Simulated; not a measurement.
**Ba2BiB: one candidate of a structure search**

Aim: relax a trial structure of Ba2BiB and see where it ends.

Method: DFT PBE, scalar-relativistic, plane waves, PAW.

### Step 1. Starting point

Symmetry: Amm2, No. 38, orthorhombic system. Conventional cell: a = 4.877 Å, b = 4.724 Å, c = 12.258 Å, α = 90.00°, β = 90.00°, γ = 90.00°. Ba (site symmetry mm2) is surrounded by 3 Bi at 3.46 to 3.60 Å and 4 B at 3.52 Å. Around Ba (site symmetry mm2) lie 3 B at 3.48 to 3.57 Å and 4 Bi at 3.52 Å. B (site symmetry mm2) is surrounded by 2 Bi at 2.92 Å and 7 Ba at 3.48 to 3.57 Å. Bi (site symmetry mm2) has 2 B at 2.92 Å in its first shell of neighbours.

Structure file:

```cif
data_structure
_symmetry_space_group_name_H-M 'Amm2'
_symmetry_Int_Tables_number 38
_cell_length_a 4.8772
_cell_length_b 4.7238
_cell_length_c 12.2584
_cell_angle_alpha 90.000
_cell_angle_beta 90.000
_cell_angle_gamma 90.000
_cell_volume 282.42
loop_
_atom_site_label
_atom_site_type_symbol
_atom_site_symmetry_multiplicity
_atom_site_Wyckoff_symbol
_atom_site_fract_x
_atom_site_fract_y
_atom_site_fract_z
_atom_site_occupancy
Ba1 Ba 2 a 0.00000 0.00000 0.14141 1
Ba2 Ba 2 b 0.50000 0.50000 0.35747 1
B1 B 2 b 0.50000 0.50000 0.06634 1
Bi1 Bi 2 a 0.00000 0.00000 0.43478 1
```

A structure generator made this guess: species swapped into a database cell of Ca2CuAg (Amm2, No. 38), with Ba on the Ca sites, B on the Cu sites and Bi on the Ag sites. Its size is a rough estimate.

### Step 2. Probe: one point on a coarse mesh

File input.yaml:

```yaml
crystal:
  lattice:
    - [4.87723578, 0.0, 0.0]
    - [0.0, 2.36189099, 6.12922419]
    - [0.0, -2.36189099, 6.12922419]
  atoms:
    - { symbol: Ba, position: [0.0, 0.8585881, 0.8585881] }
    - { symbol: Ba, position: [0.5, 0.142526, 0.142526] }
    - { symbol: B, position: [0.5, 0.43366233, 0.43366233] }
    - { symbol: Bi, position: [0.0, 0.56522357, 0.56522357] }
basis:
  ecutwfc: 420
kpoints:
  mp_grid: { grid: [4, 4, 4] }
hamiltonian:
  xc: pbe
scf:
  occupations: { method: gaussian, width: 0.1 }
  lower_state_search: "off"
output:
  forces: true
  stress: true
  eigenvalues: true
```

Command:

```
$ dft run input.yaml --threads 1 --pin off --max-ram 2560MiB --backend cpu --events-out ev --progress --plain --runs-dir out
```

The program printed (excerpt; [...] marks lines left out):

```text
[...]
SCF converged after 8 iterations
Free energy (F): -24451.118829 eV
[...]
E sigma→0 (E₀):  -24451.114226 eV
Entropy (-TS):   -0.009204 eV (-2.301 meV/atom)
Fermi energy:    8.345455 eV
[...]
--- Forces (eV/Å), atoms counted from 1 ---
  atom   1  Ba     0.00000000     0.00000000     0.36600379
  atom   2  Ba     0.00000000     0.00000000    -0.18132819
  atom   3  B      0.00000000     0.00000000     0.16534235
  atom   4  Bi     0.00000000     0.00000000    -0.35002663
[...]
--- Stress (GPa, compression-positive) ---
       -3.278488       0.000000       0.000000
        0.000000       1.909773       0.000000
        0.000000       0.000000      -0.821795
  P = ⅓ Tr σ = -0.7302 GPa (-7.302 kbar)
--- Band table (eV; the first three rows and the last of 21) ---
  k-point 0: bands = ["-20.0034", "-19.9278", "-14.0178", "-14.0082", "-13.9917", "-13.9609", "-13.9451", "-5.5294", "-5.3079", "-5.2202", "-5.1280", "-5.0073", "-4.9890", "-2.4046", "3.0641", "6.6480", "6.8301", "7.0789", "7.7036", "9.3561", "9.4316", "9.8157", "9.9554"]
[...]
```

Wall time 11 s (1 thread of Intel Xeon at 2.50GHz (Skylake/Cascade Lake), shared host); peak memory 0.41 GiB.

The probe gives pressure -0.7 GPa, largest force 0.37 eV/Å, gap on this mesh none (metal). The coarse relaxation is skipped.

(Continued in part 2 of 3.)
